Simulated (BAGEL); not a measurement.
# C3H9BO3 (trimethyl borate), step by step

Wanted: a single-point energy (HF/cc-pVDZ), then a single-point energy (NEVPT2(2,2)/cc-pVDZ) of C3H9BO3 (trimethyl borate). 

Program for the calculation: BAGEL 1.2.2.

## Step 1: Starting point

The species is C3H9BO3 (16 atoms), meant as a singlet with charge 0. SMILES: `COB(OC)OC`. One bond was lengthened or shortened from a relaxed shape.

Bond lengths: C1–O2 1.623 Å, O2–B3 1.363 Å, B3–O4 1.363 Å, O4–C5 1.412 Å, B3–O6 1.363 Å, O6–C7 1.412 Å, C1–H8 1.093 Å, C1–H9 1.093 Å, C1–H10 1.090 Å, C5–H11 1.093 Å, C5–H12 1.093 Å, C5–H13 1.090 Å, C7–H14 1.093 Å, C7–H15 1.093 Å, C7–H16 1.090 Å. Some angles: C1–O2–B3 120.2°, O2–B3–O4 120.0°, O2–B3–O6 120.0°, O4–B3–O6 120.0°, B3–O4–C5 120.2°, B3–O6–C7 120.2°, O2–C1–H8 111.3°, O2–C1–H9 111.3°, O2–C1–H10 107.6°, O4–C5–H11 111.3°.

## Step 2: The energy at HF/cc-pVDZ (density fitting with svp-jkfit) (run 1)

File calc.json:

```json
{ "bagel": [

{
  "title": "molecule",
  "basis": "cc-pvdz.json",
  "df_basis": "svp-jkfit",
  "angstrom": false,
  "geometry": [
    { "atom": "C", "xyz": [     1.12711203,    -1.45726608,    -4.53757447 ] },
    { "atom": "O", "xyz": [    -0.33228944,     0.34553642,    -2.52975747 ] },
    { "atom": "B", "xyz": [     0.00026456,     0.00018897,     0.00000000 ] },
    { "atom": "O", "xyz": [     1.56053583,    -1.86289201,     0.85092478 ] },
    { "atom": "C", "xyz": [     1.91043752,    -2.22713672,     3.47036864 ] },
    { "atom": "O", "xyz": [    -1.22845426,     1.51714772,     1.67890828 ] },
    { "atom": "C", "xyz": [    -2.84725035,     3.44926040,     0.80534458 ] },
    { "atom": "H", "xyz": [     3.17687906,    -1.30289435,    -4.33142424 ] },
    { "atom": "H", "xyz": [     0.59649583,    -3.43837936,    -4.28937784 ] },
    { "atom": "H", "xyz": [     0.58927708,    -0.84476805,    -6.42990841 ] },
    { "atom": "H", "xyz": [     2.70725944,    -0.54216243,     4.36137451 ] },
    { "atom": "H", "xyz": [     0.12606363,    -2.67653249,     4.40948694 ] },
    { "atom": "H", "xyz": [     3.21714534,    -3.80190220,     3.71096857 ] },
    { "atom": "H", "xyz": [    -1.82528646,     4.81163956,    -0.36399905 ] },
    { "atom": "H", "xyz": [    -4.40446027,     2.67500182,    -0.30978280 ] },
    { "atom": "H", "xyz": [    -3.61238156,     4.41466479,     2.45698411 ] }
  ]
},

{ "title": "hf" },

{ "title": "print", "file": "orbitals.molden", "orbitals": true }

]}
```

The basis set cc-pVDZ is read from a file made from the Basis Set Exchange's data (not shown).

Started as:

```sh
$ BAGEL_NUM_THREADS=1 BAGEL calc.json > calc.out
```

The log of the run:

```text
* using 1 threads per process

  ===============================================================
  ===============================================================

  *** Geometry ***

  { "atom" : "C", "xyz" : [      1.127112,     -1.457266,     -4.537574 ] },
  { "atom" : "O", "xyz" : [     -0.332289,      0.345536,     -2.529757 ] },
  { "atom" : "B", "xyz" : [      0.000265,      0.000189,      0.000000 ] },
  { "atom" : "O", "xyz" : [      1.560536,     -1.862892,      0.850925 ] },
  { "atom" : "C", "xyz" : [      1.910438,     -2.227137,      3.470369 ] },
  { "atom" : "O", "xyz" : [     -1.228454,      1.517148,      1.678908 ] },
  { "atom" : "C", "xyz" : [     -2.847250,      3.449260,      0.805345 ] },
  { "atom" : "H", "xyz" : [      3.176879,     -1.302894,     -4.331424 ] },
  { "atom" : "H", "xyz" : [      0.596496,     -3.438379,     -4.289378 ] },
  { "atom" : "H", "xyz" : [      0.589277,     -0.844768,     -6.429908 ] },
  { "atom" : "H", "xyz" : [      2.707259,     -0.542162,      4.361375 ] },
  { "atom" : "H", "xyz" : [      0.126064,     -2.676532,      4.409487 ] },
  { "atom" : "H", "xyz" : [      3.217145,     -3.801902,      3.710969 ] },
  { "atom" : "H", "xyz" : [     -1.825286,      4.811640,     -0.363999 ] },
  { "atom" : "H", "xyz" : [     -4.404460,      2.675002,     -0.309783 ] },
  { "atom" : "H", "xyz" : [     -3.612382,      4.414665,      2.456984 ] },

  Number of auxiliary basis functions:      693

  Since a DF basis is specified, we compute 2- and 3-index integrals:
    o Being stored without compression. Storage requirement is 0.113 GB

  Number of basis functions:      143
  Number of electrons      :       56

    * METHOD: MOLECULE                             0.76

  *** RHF ***

  === Nuclear Repulsion ===
   313.3782140969

      * DIIS with orbital gradients will be used.

  === RHF iteration (cc-pvdz.json) ===
      0       -367.92423979          0.01133503           0.27
      1       -368.16441937          0.00710519           0.26
      2       -368.24722259          0.00108995           0.26
      3       -368.24980128          0.00033596           0.26
      4       -368.24997321          0.00007982           0.26
      5       -368.24998487          0.00002605           0.26
      6       -368.24998622          0.00000782           0.26
      7       -368.24998642          0.00000232           0.27
      8       -368.24998643          0.00000105           0.26
      9       -368.24998643          0.00000037           0.26
     10       -368.24998644          0.00000016           0.26
     11       -368.24998644          0.00000006           0.26
     12       -368.24998644          0.00000003           0.26
     13       -368.24998644          0.00000001           0.26
    * SCF iteration converged.

    * Permanent dipole moment:
           (   -0.153635,     0.190794,     0.287053) a.u.

    * METHOD: HF                                   4.22

    * METHOD: PRINT                                0.03

  ===============================================================
```

Wall time 5.4 s (1 thread of Intel Xeon Platinum 8488C (Sapphire Rapids), shared host); peak memory 0.33 GiB.

## Step 3: A single-point energy at NEVPT2(2,2)/cc-pVDZ (density fitting with svp-jkfit) (run 2)

File calc.json:

```json
{ "bagel" : [

{
  "title" : "molecule",
  "basis" : "cc-pvdz.json",
  "df_basis" : "svp-jkfit",
  "angstrom" : false,
  "geometry" : [
    { "atom" : "C", "xyz" : [     1.12711203,    -1.45726608,    -4.53757447 ] },
    { "atom" : "O", "xyz" : [    -0.33228944,     0.34553642,    -2.52975747 ] },
    { "atom" : "B", "xyz" : [     0.00026456,     0.00018897,     0.00000000 ] },
    { "atom" : "O", "xyz" : [     1.56053583,    -1.86289201,     0.85092478 ] },
    { "atom" : "C", "xyz" : [     1.91043752,    -2.22713672,     3.47036864 ] },
    { "atom" : "O", "xyz" : [    -1.22845426,     1.51714772,     1.67890828 ] },
    { "atom" : "C", "xyz" : [    -2.84725035,     3.44926040,     0.80534458 ] },
    { "atom" : "H", "xyz" : [     3.17687906,    -1.30289435,    -4.33142424 ] },
    { "atom" : "H", "xyz" : [     0.59649583,    -3.43837936,    -4.28937784 ] },
    { "atom" : "H", "xyz" : [     0.58927708,    -0.84476805,    -6.42990841 ] },
    { "atom" : "H", "xyz" : [     2.70725944,    -0.54216243,     4.36137451 ] },
    { "atom" : "H", "xyz" : [     0.12606363,    -2.67653249,     4.40948694 ] },
    { "atom" : "H", "xyz" : [     3.21714534,    -3.80190220,     3.71096857 ] },
    { "atom" : "H", "xyz" : [    -1.82528646,     4.81163956,    -0.36399905 ] },
    { "atom" : "H", "xyz" : [    -4.40446027,     2.67500182,    -0.30978280 ] },
    { "atom" : "H", "xyz" : [    -3.61238156,     4.41466479,     2.45698411 ] }
  ]
},

{
  "title" : "hf"
},

{
  "title" : "nevpt2",
  "nstate" : 1,
  "nact" : 2,
  "nclosed" : 27,
  "active" : [10, 33],
  "maxiter" : 200,
  "natocc" : true,
  "ncore" : 7
},

{
  "title" : "print",
  "file" : "orbitals.molden",
  "orbitals" : true
}

]}
```

The basis set cc-pVDZ is read from a file made from the Basis Set Exchange's data (not shown).

Started as:

```sh
$ BAGEL_NUM_THREADS=1 BAGEL calc.json > calc.out
```

The log of the run:

```text
* using 1 threads per process

  ===============================================================
  ===============================================================

  *** Geometry ***

  { "atom" : "C", "xyz" : [      1.127112,     -1.457266,     -4.537574 ] },
  { "atom" : "O", "xyz" : [     -0.332289,      0.345536,     -2.529757 ] },
  { "atom" : "B", "xyz" : [      0.000265,      0.000189,      0.000000 ] },
  { "atom" : "O", "xyz" : [      1.560536,     -1.862892,      0.850925 ] },
  { "atom" : "C", "xyz" : [      1.910438,     -2.227137,      3.470369 ] },
  { "atom" : "O", "xyz" : [     -1.228454,      1.517148,      1.678908 ] },
  { "atom" : "C", "xyz" : [     -2.847250,      3.449260,      0.805345 ] },
  { "atom" : "H", "xyz" : [      3.176879,     -1.302894,     -4.331424 ] },
  { "atom" : "H", "xyz" : [      0.596496,     -3.438379,     -4.289378 ] },
  { "atom" : "H", "xyz" : [      0.589277,     -0.844768,     -6.429908 ] },
  { "atom" : "H", "xyz" : [      2.707259,     -0.542162,      4.361375 ] },
  { "atom" : "H", "xyz" : [      0.126064,     -2.676532,      4.409487 ] },
  { "atom" : "H", "xyz" : [      3.217145,     -3.801902,      3.710969 ] },
  { "atom" : "H", "xyz" : [     -1.825286,      4.811640,     -0.363999 ] },
  { "atom" : "H", "xyz" : [     -4.404460,      2.675002,     -0.309783 ] },
  { "atom" : "H", "xyz" : [     -3.612382,      4.414665,      2.456984 ] },

  Number of auxiliary basis functions:      693

  Since a DF basis is specified, we compute 2- and 3-index integrals:
    o Being stored without compression. Storage requirement is 0.113 GB

  Number of basis functions:      143
  Number of electrons      :       56

    * METHOD: MOLECULE                             0.76

  *** RHF ***

  === Nuclear Repulsion ===
   313.3782140969

      * DIIS with orbital gradients will be used.

  === RHF iteration (cc-pvdz.json) ===
      0       -367.92423979          0.01133503           0.27
      1       -368.16441937          0.00710519           0.27
      2       -368.24722259          0.00108995           0.26
      3       -368.24980128          0.00033596           0.27
      4       -368.24997321          0.00007982           0.26
      5       -368.24998487          0.00002605           0.26
      6       -368.24998622          0.00000782           0.26
      7       -368.24998642          0.00000232           0.26
      8       -368.24998643          0.00000105           0.27
      9       -368.24998643          0.00000037           0.26
     10       -368.24998644          0.00000016           0.27
     11       -368.24998644          0.00000006           0.27
     12       -368.24998644          0.00000003           0.26
     13       -368.24998644          0.00000001           0.26
    * SCF iteration converged.

    * Permanent dipole moment:
           (   -0.153635,     0.190794,     0.287053) a.u.

    * METHOD: HF                                   4.23

    * freezing 7 orbitals
  ---------------------------
      CASSCF calculation
  ---------------------------

    ==== Active orbitals : =====
         Orbital 10
         Orbital 33
    ============================

    * nstate   :      1
    * nclosed  :     27
    * nact     :      2
    * nvirt    :    114
  === CASSCF iteration (cc-pvdz.json) ===

    * Using the second-order algorithm

      0  0      -368.25023812     4.39e-05      0.07

      1  0      -368.25847970     5.60e-04      1.37

      2  0      -368.27292421     7.60e-04      1.78

      3  0      -368.27775906     4.97e-04      1.89

      4  0      -368.27816615     2.69e-04      1.90

      5  0      -368.27820750     1.21e-04      1.84

      6  0      -368.27821348     5.08e-05      1.95

      7  0      -368.27821445     2.08e-05      1.96

      8  0      -368.27821461     8.44e-06      2.02

      9  0      -368.27821463     3.42e-06      2.01

     10  0      -368.27821464     1.38e-06      1.97

     11  0      -368.27821464     5.60e-07      1.89

     12  0      -368.27821464     2.26e-07      1.92

     13  0      -368.27821464     9.16e-08      1.85

     14  0      -368.27821464     3.70e-08      1.71

     15  0      -368.27821464     1.50e-08      1.61

     16  0      -368.27821464     6.06e-09      1.50

    * Second-order optimization converged. *

     guess   0:   closed 1.                   open ..

  === FCI iteration ===

      0  0      -368.24906160     1.01e-01      0.00
      1  0      -368.27800716     6.73e-03      0.00
      2  0 *    -368.27821464     1.29e-15      0.00

     * ci vector, state   0, <S^2> = 0.0000
       2.     0.9896702120
       .2    -0.1433627268

  === DF-NEVPT2 calculation ===

    * 3-index integral transformation done
    * assembly done

      NEVPT2 correlation energy:   -1.0298877619      1.09

          (+0)     -0.9136226518
          (+0)'    -0.0466257363
          (+1)     -0.0121686174
          (+1)'    -0.0000000000
          (+2)     -0.0009185678
          (-1)     -0.0516143578
          (-1)'     0.0000000000
          (-2)     -0.0049378309

      NEVPT2 total energy:       -369.3081023981

    * METHOD: NEVPT2                              31.47

    * METHOD: PRINT                                0.03

  ===============================================================
```

Run time: 37 s. Hardware: 1 thread of Intel Xeon Platinum 8488C (Sapphire Rapids), shared host; peak memory 0.33 GiB.

## Step 4: Summary of results

| quantity | value |
| --- | --- |
| run 1, HF/cc-pVDZ: total energy | -368.24999 Eh |
| run 1, HF/cc-pVDZ: dipole moment | 0.96 D |
| run 1, HF/cc-pVDZ: HOMO energy | -11.83 eV |
| run 1, HF/cc-pVDZ: LUMO energy | 5.19 eV |
| run 1, HF/cc-pVDZ: HOMO–LUMO gap | 17.02 eV |
| run 2, NEVPT2(2,2)/cc-pVDZ: total energy | -369.30810 Eh |
